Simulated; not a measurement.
# AcP: finding the volume of zero pressure

The cell of AcP is brought to zero pressure in steps from a wide start, first on a coarse mesh.

Program: an electronic-structure code. Level of theory: DFT PBE, scalar-relativistic, plane waves, PAW. These are calculated values, not measurements.

1 further run of the same task is left out (it didn't finish).

## Step 1: Starting point

It takes space group Fm-3m (No. 225, cubic). The conventional cell has a = 6.688 Å, b = 6.688 Å, c = 6.688 Å, α = 90.00°, β = 90.00°, γ = 90.00°. Ac (site symmetry m-3m) is surrounded by 6 P at 3.34 Å. P (site symmetry m-3m) has 6 Ac at 3.34 Å as nearest neighbours.

Structure file:

```cif
data_structure
_symmetry_space_group_name_H-M 'Fm-3m'
_symmetry_Int_Tables_number 225
_cell_length_a 6.6883
_cell_length_b 6.6883
_cell_length_c 6.6883
_cell_angle_alpha 90.000
_cell_angle_beta 90.000
_cell_angle_gamma 90.000
_cell_volume 299.19
loop_
_atom_site_label
_atom_site_type_symbol
_atom_site_symmetry_multiplicity
_atom_site_Wyckoff_symbol
_atom_site_fract_x
_atom_site_fract_y
_atom_site_fract_z
_atom_site_occupancy
Ac1 Ac 4 b 0.50000 0.00000 0.00000 1
P1 P 4 a 0.00000 0.00000 0.00000 1
```

## Step 2: Coarse mesh, 37.40 Å³/atom

input.yaml

```yaml
crystal:
  lattice:
    - [0.0, 3.3441620458, 3.3441620458]
    - [3.3441620458, 0.0, 3.3441620458]
    - [3.3441620458, 3.3441620458, 0.0]
  atoms:
    - { symbol: Ac, position: [0.5, 0.5, 0.5] }
    - { symbol: P, position: [0.0, 0.0, 0.0] }
basis:
  ecutwfc: 600
  ecutrho_ratio: 5
kpoints:
  mp_grid: { grid: [6, 6, 6] }
hamiltonian:
  xc: pbe
scf:
  occupations: { method: gaussian, width: 0.1 }
output:
  forces: true
  stress: true
  eigenvalues: true
```

Launch:

```sh
$ dft run input.yaml --threads 2 --pin off --max-ram 4096MiB --backend cpu --events-out ev --progress --plain --runs-dir out
```

The program printed:

```text
Warning: RAYON_NUM_THREADS=2 ignored (pool sized by the plan → 2); use --threads N
Engine: dft, x86_64-unknown-linux-gnu
Pseudopotentials: kind: paw
Pseudopotential: Ac, paw, valence charge 21, recommended cutoff 590 eV (normal), Ac.paw
Pseudopotential: P, paw, valence charge 5, recommended cutoff 420 eV (normal), P.paw
Functional definition: PBE
  parameter kappa = 0.804
  parameter beta = 0.06672455060314922
  exchange = pbe_x(kappa = kappa, mu = beta*pi^2/3)
  correlation = pbe_c(beta = beta)
Crystal: 2 atoms, lattice volume = 74.798 Å³
Basis set: ecut = 600 eV, 2445 PW (Γ), exchange–correlation on 90×90×90 points (8 copies of the dense FFT grid, shifted against one another)
Bands: 17, of which v1, the nominal top of the filled ones, is band 13 counted from 1 (12 counted from 0)
Symmetry: 48 space group operations
Space group: Fm-3m (ITA 225), of the structure as read, at distance tolerance 4.2e-5 Å
k-points: 16 of 216
Non-local potential: Ac, projectors of the file, l = 0: 3, l = 1: 3, l = 2: 3, l = 3: 3
Non-local potential: P, projectors of the file, l = 0: 2, l = 1: 2, l = 2: 2
PAW form: soft (Blöchl's): semilocal exchange-correlation on the pseudo side does not see the compensation charge
PAW one-centre angular grid: Ac, 590 points (default); XC on 64 Gauss nodes
PAW one-centre angular grid: P, 110 points (default); XC on 64 Gauss nodes
Initial density: superposition of atomic densities (chi_scale 0.1, normalization cell, long waves kept (reshape's long-wave potential 0.00 eV rms))
Initial wavefunctions: pseudopotential atomic-orbital guess
Functional: x = pbe(κ = 0.804, μ = 0.2195149727645171), c = pbe(β = 0.06672455060314922)
SCF iter   1: F=—  HF=-16792.944623 eV  |F-HF|=—  |Δ(HF+E_count)|=         —  Δρ=2.10e-2  dr2=6.33e-1  ethr=3.10e-3  ⟨swp⟩=9.6  Hψ=1915  notcnv=0
preconditioner: auto → none  [insulator: Δε(μ)=0.700 eV  Ē_g=11.375 eV  σ=0.100 eV  W_gap=1.00  n_scr=14 (ndim 8)  ℏωp=16.1 eV  f_vac=0.000  D(μ)=0.00/eV (n_scr^D=0)  ε∞_Penn≈3.0]
SCF iter   2: F=—  HF=-16792.882092 eV  |F-HF|=—  |Δ(HF+E_count)|=   6.25e-2  Δρ=1.24e-2  dr2=1.37e-1  ethr=2.43e-3  ⟨swp⟩=3.1  Hψ=576  notcnv=0
SCF iter   3: F=—  HF=-16792.867520 eV  |F-HF|=—  |Δ(HF+E_count)|=   1.46e-2  Δρ=5.70e-3  dr2=3.20e-2  ethr=5.28e-4  ⟨swp⟩=2.9  Hψ=445  notcnv=0
SCF iter   4: F=—  HF=-16792.870419 eV  |F-HF|=—  |Δ(HF+E_count)|=   2.90e-3  Δρ=2.41e-3  dr2=5.92e-3  ethr=1.23e-4  ⟨swp⟩=1.9  Hψ=300  notcnv=0
SCF iter   5: F=—  HF=-16792.871223 eV  |F-HF|=—  |Δ(HF+E_count)|=   8.04e-4  Δρ=5.50e-4  dr2=3.30e-4  ethr=2.28e-5  ⟨swp⟩=2.0  Hψ=304  notcnv=0
SCF iter   6: F=—  HF=-16792.871308 eV  |F-HF|=—  |Δ(HF+E_count)|=   8.53e-5  Δρ=6.70e-5  dr2=3.08e-6  ethr=1.27e-6  ⟨swp⟩=2.2  Hψ=339  notcnv=0
SCF iter   7: F=—  HF=-16792.871300 eV  |F-HF|=—  |Δ(HF+E_count)|=   8.62e-6  Δρ=9.99e-6  dr2=1.08e-7  ethr=1.18e-8  ⟨swp⟩=2.0  Hψ=401  notcnv=0
SCF iter   8: F=-16792.871299 eV  HF=-16792.871300 eV  |F-HF|=2.50e-9  |Δ(HF+E_count)|=   1.64e-8  Δρ=1.57e-6  dr2=2.96e-9  ethr=3.85e-10  ⟨swp⟩=10.2  Hψ=1714  notcnv=0
SCF 1 converged in 8 iterations: F = -16792.871299 eV  dr2 = 2.96e-9
SCF converged after 8 iterations
Free energy (F): -16792.871299 eV
Harris-Foulkes:  -16792.871300 eV  (|F-HF|=2.50e-9)
Internal energy: -16792.871238 eV  (E = F + TS)
E sigma→0 (E₀):  -16792.871269 eV
Entropy (-TS):   -0.000062 eV (-0.031 meV/atom)
Fermi energy:    8.312776 eV
--- Per-component energies (eV) ---
  E_band       = -714.889068
  E_kinetic    = 459.315425
  E_local      = -3831.082648  (includes V_loc(G=0)·N_el)
  E_nonlocal   = 663.311844
  E_hartree    = 1358.805668
  E_xc         = -677.039583
  E_vxc        = -279.981377  (∫ρ·V_xc dr)
  E_paw        = -12219.896587  (= ΣΔE_a)
  E_vpaw       = -444.062159  (= ΣTr[D̂ρ^β])
  E_aug_tail   = 0.000652  (compensation charges beyond the density's cutoff)
  E_ewald      = -2546.286010
  E_smearing   = -0.000062  (= −TS)
  E_closure    = -0.000000  (closes the sum)
  Σ components = -16792.871299   (vs F -16792.871299, Δ=0.00e0)
--- Forces (eV/Å), atoms counted from 1 ---
  atom   1  Ac     0.00000000     0.00000000     0.00000000
  atom   2  P     -0.00000000     0.00000000    -0.00000000
  max |Σ_I F_I| component: 1.17e-28 eV/Å
--- Stress (GPa, compression-positive) ---
       -8.245272       0.000000       0.000000
        0.000000      -8.245272      -0.000000
        0.000000      -0.000000      -8.245272
  P = ⅓ Tr σ = -8.2453 GPa (-82.453 kbar)
--- Band table (eV; the first three rows and the last of 16) ---
  k-point 0: bands = ["-66.2949", "-66.2949", "-66.2949", "-66.2810", "-66.2810", "-26.9830", "-6.4958", "-6.4958", "-6.4958", "-0.6107", "8.1328", "8.1328", "8.1328", "9.9262", "10.0588", "10.0588", "10.0588"]
  k-point 1: bands = ["-66.2949", "-66.2949", "-66.2949", "-66.2810", "-66.2810", "-26.9808", "-6.5916", "-6.5034", "-6.5034", "-0.3902", "7.0778", "7.6774", "7.6774", "10.0437", "10.4068", "10.4068", "11.2368"]
  k-point 2: bands = ["-66.2949", "-66.2949", "-66.2949", "-66.2810", "-66.2810", "-26.9764", "-6.7698", "-6.5186", "-6.5186", "0.0672", "5.8863", "7.0874", "7.0874", "10.4910", "11.3016", "11.3016", "12.9568"]
  k-point 15: bands = ["-66.2949", "-66.2949", "-66.2949", "-66.2810", "-66.2810", "-26.9713", "-6.7231", "-6.6432", "-6.6204", "-0.0838", "6.8975", "7.1876", "7.3801", "9.6861", "11.6064", "11.9407", "12.6450"]
```

Run time: 2.5 s. Hardware: 2 threads of Intel Xeon Platinum 8375C at 2.90GHz (Ice Lake), shared host; peak memory 0.55 GiB.

## Step 3: Coarse mesh, 35.53 Å³/atom

input.yaml, as its differences from that of step 2:

```diff
@@ -2,5 +2,5 @@
   lattice:
-    - [0.0, 3.3441620458, 3.3441620458]
-    - [3.3441620458, 0.0, 3.3441620458]
-    - [3.3441620458, 3.3441620458, 0.0]
+    - [0.0, 3.2874703811, 3.2874703811]
+    - [3.2874703811, 0.0, 3.2874703811]
+    - [3.2874703811, 3.2874703811, 0.0]
   atoms:
```

Launch:

```sh
$ dft run input.yaml --threads 2 --pin off --max-ram 4096MiB --backend cpu --events-out ev --progress --plain --runs-dir out
```

The program printed:

```text
[... 32 lines left out ...]
SCF 1 converged in 7 iterations: F = -16793.045383 eV  dr2 = 1.65e-8
SCF converged after 7 iterations
Free energy (F): -16793.045383 eV
Harris-Foulkes:  -16793.045383 eV  (|F-HF|=8.53e-9)
Internal energy: -16793.045196 eV  (E = F + TS)
E sigma→0 (E₀):  -16793.045289 eV
Entropy (-TS):   -0.000187 eV (-0.094 meV/atom)
Fermi energy:    8.836382 eV
--- Per-component energies (eV) ---
  E_band       = -696.501966
  E_kinetic    = 461.005460
  E_local      = -3763.453206  (includes V_loc(G=0)·N_el)
  E_nonlocal   = 663.663870
  E_hartree    = 1333.704613
  E_xc         = -677.790709
  E_vxc        = -280.987313  (∫ρ·V_xc dr)
  E_paw        = -12219.979772  (= ΣΔE_a)
  E_vpaw       = -444.144106  (= ΣTr[D̂ρ^β])
  E_aug_tail   = 0.000671  (compensation charges beyond the density's cutoff)
  E_ewald      = -2590.196122
  E_smearing   = -0.000187  (= −TS)
  E_closure    = 0.000000  (closes the sum)
  Σ components = -16793.045383   (vs F -16793.045383, Δ=0.00e0)
--- Forces (eV/Å), atoms counted from 1 ---
  atom   1  Ac     0.00000000    -0.00000000     0.00000000
  atom   2  P     -0.00000000     0.00000000    -0.00000000
  max |Σ_I F_I| component: 1.00e-28 eV/Å
--- Stress (GPa, compression-positive) ---
       -6.579729       0.000000      -0.000000
       -0.000000      -6.579729       0.000000
       -0.000000      -0.000000      -6.579729
  P = ⅓ Tr σ = -6.5797 GPa (-65.797 kbar)
--- Band table (eV; the first three rows and the last of 16) ---
  k-point 0: bands = ["-65.4789", "-65.4789", "-65.4789", "-65.4651", "-65.4651", "-26.1972", "-5.7252", "-5.7252", "-5.7252", "-0.1562", "8.6906", "8.6906", "8.6906", "10.6449", "10.6449", "10.6449", "10.7630"]
  k-point 1: bands = ["-65.4789", "-65.4789", "-65.4789", "-65.4651", "-65.4651", "-26.1943", "-5.8473", "-5.7343", "-5.7343", "0.1017", "7.6181", "8.2058", "8.2058", "10.6467", "11.0124", "11.0124", "12.0682"]
  k-point 2: bands = ["-65.4789", "-65.4789", "-65.4789", "-65.4651", "-65.4651", "-26.1884", "-6.0703", "-5.7524", "-5.7524", "0.6324", "6.3667", "7.5821", "7.5821", "11.1073", "11.9598", "11.9598", "13.7231"]
  k-point 15: bands = ["-65.4789", "-65.4789", "-65.4789", "-65.4651", "-65.4651", "-26.1816", "-6.0055", "-5.9069", "-5.8812", "0.4269", "7.4125", "7.7803", "7.9414", "10.2519", "12.2737", "12.7263", "13.4573"]
```

Wall time 1.2 s (2 threads of Intel Xeon Platinum 8375C at 2.90GHz (Ice Lake), shared host); peak memory 0.51 GiB.

## Step 4: Coarse mesh, 33.75 Å³/atom

input.yaml, as its differences from that of step 3:

```diff
@@ -2,5 +2,5 @@
   lattice:
-    - [0.0, 3.2874703811, 3.2874703811]
-    - [3.2874703811, 0.0, 3.2874703811]
-    - [3.2874703811, 3.2874703811, 0.0]
+    - [0.0, 3.2317397778, 3.2317397778]
+    - [3.2317397778, 0.0, 3.2317397778]
+    - [3.2317397778, 3.2317397778, 0.0]
   atoms:
```

Launch:

```sh
$ dft run input.yaml --threads 2 --pin off --max-ram 4096MiB --backend cpu --events-out ev --progress --plain --runs-dir out
```

The program printed:

```text
[... 32 lines left out ...]
SCF 1 converged in 7 iterations: F = -16793.168529 eV  dr2 = 1.17e-9
SCF converged after 7 iterations
Free energy (F): -16793.168529 eV
Harris-Foulkes:  -16793.168529 eV  (|F-HF|=5.82e-11)
Internal energy: -16793.168027 eV  (E = F + TS)
E sigma→0 (E₀):  -16793.168278 eV
Entropy (-TS):   -0.000501 eV (-0.251 meV/atom)
Fermi energy:    9.382329 eV
--- Per-component energies (eV) ---
  E_band       = -677.389881
  E_kinetic    = 462.838648
  E_local      = -3695.099343  (includes V_loc(G=0)·N_el)
  E_nonlocal   = 664.064559
  E_hartree    = 1308.542187
  E_xc         = -678.577865
  E_vxc        = -282.041220  (∫ρ·V_xc dr)
  E_paw        = -12220.073429  (= ΣΔE_a)
  E_vpaw       = -444.236375  (= ΣTr[D̂ρ^β])
  E_aug_tail   = 0.000670  (compensation charges beyond the density's cutoff)
  E_ewald      = -2634.863453
  E_smearing   = -0.000501  (= −TS)
  E_closure    = -0.000000  (closes the sum)
  Σ components = -16793.168529   (vs F -16793.168529, Δ=0.00e0)
--- Forces (eV/Å), atoms counted from 1 ---
  atom   1  Ac     0.00000000    -0.00000000    -0.00000000
  atom   2  P     -0.00000000     0.00000000     0.00000000
  max |Σ_I F_I| component: 1.16e-28 eV/Å
--- Stress (GPa, compression-positive) ---
       -4.419101      -0.000000      -0.000000
       -0.000000      -4.419101       0.000000
        0.000000      -0.000000      -4.419101
  P = ⅓ Tr σ = -4.4191 GPa (-44.191 kbar)
--- Band table (eV; the first three rows and the last of 16) ---
  k-point 0: bands = ["-64.6317", "-64.6317", "-64.6317", "-64.6182", "-64.6182", "-25.3847", "-4.9278", "-4.9278", "-4.9278", "0.3203", "9.2755", "9.2755", "9.2755", "11.2515", "11.2515", "11.2515", "11.6433"]
  k-point 1: bands = ["-64.6317", "-64.6317", "-64.6317", "-64.6182", "-64.6182", "-25.3808", "-5.0830", "-4.9386", "-4.9386", "0.6223", "8.1844", "8.7592", "8.7592", "11.2653", "11.6387", "11.6387", "12.9485"]
  k-point 2: bands = ["-64.6317", "-64.6317", "-64.6317", "-64.6182", "-64.6182", "-25.3730", "-5.3601", "-4.9601", "-4.9601", "1.2364", "6.8728", "8.1000", "8.1000", "11.7443", "12.6392", "12.6392", "14.4964"]
  k-point 15: bands = ["-64.6317", "-64.6317", "-64.6317", "-64.6182", "-64.6182", "-25.3640", "-5.2717", "-5.1506", "-5.1224", "0.9635", "7.9543", "8.4154", "8.5363", "10.8402", "12.9625", "13.5412", "14.2914"]
```

Run time: 1.2 s. Hardware: 2 threads of Intel Xeon Platinum 8375C at 2.90GHz (Ice Lake), shared host; peak memory 0.53 GiB.

## Step 5: Coarse mesh, 32.07 Å³/atom

input.yaml, as its differences from that of step 4:

```diff
@@ -2,5 +2,5 @@
   lattice:
-    - [0.0, 3.2317397778, 3.2317397778]
-    - [3.2317397778, 0.0, 3.2317397778]
-    - [3.2317397778, 3.2317397778, 0.0]
+    - [0.0, 3.1769539435, 3.1769539435]
+    - [3.1769539435, 0.0, 3.1769539435]
+    - [3.1769539435, 3.1769539435, 0.0]
   atoms:
```

Launch:

```sh
$ dft run input.yaml --threads 2 --pin off --max-ram 4096MiB --backend cpu --events-out ev --progress --plain --runs-dir out
```

The program printed:

```text
[... 32 lines left out ...]
SCF 1 converged in 7 iterations: F = -16793.234145 eV  dr2 = 1.47e-9
SCF converged after 7 iterations
Free energy (F): -16793.234145 eV
Harris-Foulkes:  -16793.234145 eV  (|F-HF|=6.22e-10)
Internal energy: -16793.233069 eV  (E = F + TS)
E sigma→0 (E₀):  -16793.233607 eV
Entropy (-TS):   -0.001076 eV (-0.538 meV/atom)
Fermi energy:    9.951748 eV
--- Per-component energies (eV) ---
  E_band       = -657.527925
  E_kinetic    = 464.815847
  E_local      = -3625.994621  (includes V_loc(G=0)·N_el)
  E_nonlocal   = 664.514412
  E_hartree    = 1283.309272
  E_xc         = -679.400098
  E_vxc        = -283.142093  (∫ρ·V_xc dr)
  E_paw        = -12220.177467  (= ΣΔE_a)
  E_vpaw       = -444.338991  (= ΣTr[D̂ρ^β])
  E_aug_tail   = 0.000649  (compensation charges beyond the density's cutoff)
  E_ewald      = -2680.301063
  E_smearing   = -0.001076  (= −TS)
  E_closure    = -0.000000  (closes the sum)
  Σ components = -16793.234145   (vs F -16793.234145, Δ=0.00e0)
--- Forces (eV/Å), atoms counted from 1 ---
  atom   1  Ac     0.00000000    -0.00000000    -0.00000000
  atom   2  P     -0.00000000    -0.00000000    -0.00000000
  max |Σ_I F_I| component: 1.17e-28 eV/Å
--- Stress (GPa, compression-positive) ---
       -1.684367      -0.000000      -0.000000
        0.000000      -1.684367      -0.000000
       -0.000000       0.000000      -1.684367
  P = ⅓ Tr σ = -1.6844 GPa (-16.844 kbar)
--- Band table (eV; the first three rows and the last of 16) ---
  k-point 0: bands = ["-63.7522", "-63.7522", "-63.7522", "-63.7390", "-63.7390", "-24.5450", "-4.1024", "-4.1024", "-4.1024", "0.8200", "9.8879", "9.8879", "9.8879", "11.8796", "11.8796", "11.8796", "12.5678"]
  k-point 1: bands = ["-63.7521", "-63.7521", "-63.7521", "-63.7390", "-63.7390", "-24.5398", "-4.2993", "-4.1152", "-4.1152", "1.1743", "8.7775", "9.3380", "9.3380", "11.9015", "12.2869", "12.2869", "13.7840"]
  k-point 2: bands = ["-63.7521", "-63.7521", "-63.7521", "-63.7390", "-63.7390", "-24.5294", "-4.6411", "-4.1406", "-4.1406", "1.8821", "7.4056", "8.6414", "8.6414", "12.4034", "13.3408", "13.3408", "15.2969"]
  k-point 15: bands = ["-63.7521", "-63.7521", "-63.7521", "-63.7390", "-63.7390", "-24.5175", "-4.5226", "-4.3746", "-4.3446", "1.5271", "8.5238", "9.0960", "9.1663", "11.4524", "13.6735", "14.3865", "15.1470"]
```

Run time: 1.2 s. Hardware: 2 threads of Intel Xeon Platinum 8375C at 2.90GHz (Ice Lake), shared host; peak memory 0.52 GiB.

## Step 6: Coarse mesh, 31.22 Å³/atom

input.yaml, as its differences from that of step 5:

```diff
@@ -2,5 +2,5 @@
   lattice:
-    - [0.0, 3.1769539435, 3.1769539435]
-    - [3.1769539435, 0.0, 3.1769539435]
-    - [3.1769539435, 3.1769539435, 0.0]
+    - [0.0, 3.1489524305, 3.1489524305]
+    - [3.1489524305, 0.0, 3.1489524305]
+    - [3.1489524305, 3.1489524305, 0.0]
   atoms:
```

Launch:

```sh
$ dft run input.yaml --threads 2 --pin off --max-ram 4096MiB --backend cpu --events-out ev --progress --plain --runs-dir out
```

The program printed:

```text
[... 32 lines left out ...]
SCF 1 converged in 7 iterations: F = -16793.243267 eV  dr2 = 1.60e-9
SCF converged after 7 iterations
Free energy (F): -16793.243267 eV
Harris-Foulkes:  -16793.243267 eV  (|F-HF|=8.11e-10)
Internal energy: -16793.241772 eV  (E = F + TS)
E sigma→0 (E₀):  -16793.242520 eV
Entropy (-TS):   -0.001495 eV (-0.747 meV/atom)
Fermi energy:    10.257994 eV
--- Per-component energies (eV) ---
  E_band       = -646.945620
  E_kinetic    = 465.894527
  E_local      = -3589.908622  (includes V_loc(G=0)·N_el)
  E_nonlocal   = 664.766488
  E_hartree    = 1270.214643
  E_xc         = -679.838533
  E_vxc        = -283.729301  (∫ρ·V_xc dr)
  E_paw        = -12220.235766  (= ΣΔE_a)
  E_vpaw       = -444.396508  (= ΣTr[D̂ρ^β])
  E_aug_tail   = 0.000666  (compensation charges beyond the density's cutoff)
  E_ewald      = -2704.135175
  E_smearing   = -0.001495  (= −TS)
  E_closure    = -0.000000  (closes the sum)
  Σ components = -16793.243267   (vs F -16793.243267, Δ=0.00e0)
--- Forces (eV/Å), atoms counted from 1 ---
  atom   1  Ac     0.00000000    -0.00000000     0.00000000
  atom   2  P     -0.00000000     0.00000000    -0.00000000
  max |Σ_I F_I| component: 1.00e-28 eV/Å
--- Stress (GPa, compression-positive) ---
       -0.018003       0.000000       0.000000
        0.000000      -0.018003      -0.000000
       -0.000000       0.000000      -0.018003
  P = ⅓ Tr σ = -0.0180 GPa (-0.180 kbar)
--- Band table (eV; the first three rows and the last of 16) ---
  k-point 0: bands = ["-63.2839", "-63.2839", "-63.2839", "-63.2710", "-63.2710", "-24.0995", "-3.6638", "-3.6638", "-3.6638", "1.0882", "10.2158", "10.2158", "10.2158", "12.2135", "12.2135", "12.2135", "13.0640"]
  k-point 1: bands = ["-63.2839", "-63.2838", "-63.2838", "-63.2710", "-63.2710", "-24.0935", "-3.8864", "-3.6778", "-3.6778", "1.4731", "9.0954", "9.6477", "9.6477", "12.2383", "12.6314", "12.6314", "14.1794"]
  k-point 2: bands = ["-63.2838", "-63.2838", "-63.2838", "-63.2710", "-63.2710", "-24.0815", "-4.2661", "-3.7055", "-3.7055", "2.2337", "7.6924", "8.9310", "8.9310", "12.7536", "13.7130", "13.7130", "15.7224"]
  k-point 15: bands = ["-63.2838", "-63.2838", "-63.2838", "-63.2710", "-63.2710", "-24.0677", "-4.1290", "-3.9653", "-3.9348", "1.8298", "8.8299", "9.4672", "9.5067", "11.7793", "14.0506", "14.8364", "15.5985"]
```

It took 1.3 s on 2 threads of Intel Xeon Platinum 8375C at 2.90GHz (Ice Lake), shared host; peak memory 0.5 GiB.

(Part 1 of 2 ends here.)
